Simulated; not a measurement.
**C5H8O2 (acetylacetone (keto form)): PBE/6-31G(d) (spherical functions)**

What is the electronic atomisation energy of C5H8O2 (acetylacetone (keto form)) at PBE/6-31G* (spherical functions)? 

The results are computed with an electronic-structure code.

34 further runs of the same task are left out: 34 set aside as unsound or not needed. Runs told in other sessions of the task aren't counted.

## (1) Starting point

The species is C5H8O2 (15 atoms), meant as a singlet with charge 0. SMILES: `CC(=O)CC(C)=O`. The coordinates come from a PBE0-D4/def2-TZVP relaxation. This is one conformer, not always the lowest.

Bond lengths: C1–C2 1.498 Å, C2–O3 1.205 Å, C2–C4 1.523 Å, C4–C5 1.523 Å, C5–C6 1.498 Å, C5–O7 1.205 Å, C1–H8 1.094 Å, C1–H9 1.088 Å, C1–H10 1.094 Å, C4–H11 1.090 Å, C4–H12 1.090 Å, C6–H13 1.094 Å, C6–H14 1.094 Å, C6–H15 1.088 Å. Some angles: C1–C2–O3 123.4°, C1–C2–C4 115.8°, O3–C2–C4 120.8°, C2–C4–C5 107.1°, C4–C5–C6 115.8°, C4–C5–O7 120.7°, C6–C5–O7 123.4°, C2–C1–H8 109.3°, C2–C1–H9 110.4°, C2–C1–H10 109.8°.

## (2) The energy at PBE/6-31G(d) (spherical functions)

Input file input.yaml:

```yaml
crystal:
  periodic: [false, false, false]
  atoms:
    - {symbol: C, position_ang: [-0.101350, -2.176260, 0.459350]}
    - {symbol: C, position_ang: [-0.292840, -1.066230, -0.528460]}
    - {symbol: O, position_ang: [-1.249500, -0.984600, -1.256160]}
    - {symbol: C, position_ang: [0.782500, 0.012620, -0.531700]}
    - {symbol: C, position_ang: [0.360910, 1.067960, 0.482600]}
    - {symbol: C, position_ang: [-0.513090, 2.165850, -0.042170]}
    - {symbol: O, position_ang: [0.689740, 0.977840, 1.638090]}
    - {symbol: H, position_ang: [0.759330, -2.781860, 0.159210]}
    - {symbol: H, position_ang: [-0.990850, -2.801430, 0.505780]}
    - {symbol: H, position_ang: [0.134290, -1.760140, 1.442950]}
    - {symbol: H, position_ang: [0.837130, 0.435500, -1.534790]}
    - {symbol: H, position_ang: [1.744330, -0.394160, -0.219670]}
    - {symbol: H, position_ang: [-1.331490, 1.739380, -0.629090]}
    - {symbol: H, position_ang: [0.068180, 2.795240, -0.723080]}
    - {symbol: H, position_ang: [-0.897290, 2.770290, 0.777130]}
basis:
  gaussian: {orbitals: 6-31G_st_-spherical.json}
hamiltonian: {xc: {name: PBE}}
accuracy: high
output: {orbitals: {seedname: orbitals}}
```

The basis set 6-31G* is read from a file made from the Basis Set Exchange's data (not shown).

The run is started by

```sh
$ dft run input.yaml --threads 1 --pin off --max-ram 3480MiB --events-out events.jsonl --progress --plain --runs-dir runs
```

Standard output:

```text
Warning: RAYON_NUM_THREADS=1 ignored (pool sized by the plan → 1); use --threads N
Functional definition: PBE
  name "PBE"
  parameter kappa = 0.804
  parameter beta = 0.06672455060314922
  exchange = pbe_x(kappa = kappa, mu = beta*pi^2/3)
  correlation = pbe_c(beta = beta)
2834 factors; integrals over basis functions are off by at most 4.3e-9 eV
mean field evaluation 1: about -9385.2240 eV, gradient 7.7e1 eV
mean field evaluation 2: about -9365.5964 eV, gradient 1.2e2 eV
mean field evaluation 4: about -9397.8322 eV, gradient 4.4e0 eV
mean field evaluation 8: about -9397.8666 eV, gradient 1.1e-1 eV
mean field evaluation 16: about -9397.8666 eV, gradient 2.9e-5 eV
mean field -9397.86662179 eV, -345.3652282481 hartree, gradient 8.3e-8 eV, S^2 0.000000; 0 other end points of the search recorded, 0 dependent functions left out
reference -9397.86662426 eV, -345.3652283389 hartree; 27, 27 occupied and 87, 87 virtual orbitals, 2834 factors
Total energy: -9397.86662426 eV, -345.3652283389 hartree
```

Run time: 14 s. Hardware: 1 thread of Arm Neoverse V1, shared host; peak memory 0.39 GiB.

## (3) The C atom, same level

Input file in.yaml:

```yaml
crystal:
  periodic: [false, false, false]
  atoms:
    - {symbol: C, position_ang: [0.000000, 0.000000, 0.000000]}
basis:
  gaussian:
    orbitals: 6-31G_st_-spherical.json
magnetization:
  spin_polarized: true
  initial_magnetization: 2
hamiltonian:
  xc: {name: PBE}
accuracy: high
```

The basis set 6-31G* is read from a file made from the Basis Set Exchange's data (not shown).

Run the same way, it converges to -37.78132 Eh (log not shown).

## (4) The H atom, same level

Input file job.yaml:

```yaml
crystal:
  periodic: [false, false, false]
  atoms:
    - symbol: H
      position_ang: [0.000000, 0.000000, 0.000000]
basis:
  gaussian: {orbitals: "6-31G*"}
magnetization: {spin_polarized: true, initial_magnetization: 1}
hamiltonian: {xc: pbe}
accuracy: high
```

Run the same way, it converges to -0.49743 Eh (log not shown).

## (5) The O atom

Input file in.yaml:

```yaml
crystal:
  periodic: [false, false, false]
  atoms:
    - {symbol: O, position_ang: [0.000000, 0.000000, 0.000000]}
basis:
  gaussian: {orbitals: 6-31G_st_-spherical.json}
hamiltonian: {xc: {name: PBE}}
magnetization: {spin_polarized: true, initial_magnetization: 2}
accuracy: high
```

The basis set 6-31G* is read from a file made from the Basis Set Exchange's data (not shown).

Run the same way, it converges to -74.97241 Eh (log not shown).

## (6) Summary of results

At PBE/6-31G* (spherical functions):

| quantity | value |
| --- | --- |
| molecule: total energy | -345.36523 Eh |
| molecule: HOMO energy | -5.43 eV |
| molecule: LUMO energy | -1.97 eV |
| molecule: HOMO–LUMO gap | 3.46 eV |
| C atom: total energy | -37.78132 Eh |
| C atom: ⟨S²⟩ | 2.001 |
| H atom: total energy | -0.49743 Eh |
| H atom: ⟨S²⟩ | 0.750 |
| O atom: total energy | -74.97241 Eh |
| O atom: ⟨S²⟩ | 2.002 |
| electronic atomisation energy | 68.963 eV |

In words: Taking the molecule apart into free atoms costs 68.96 eV (1590 kcal/mol), before zero-point energy and without spin-orbit coupling.
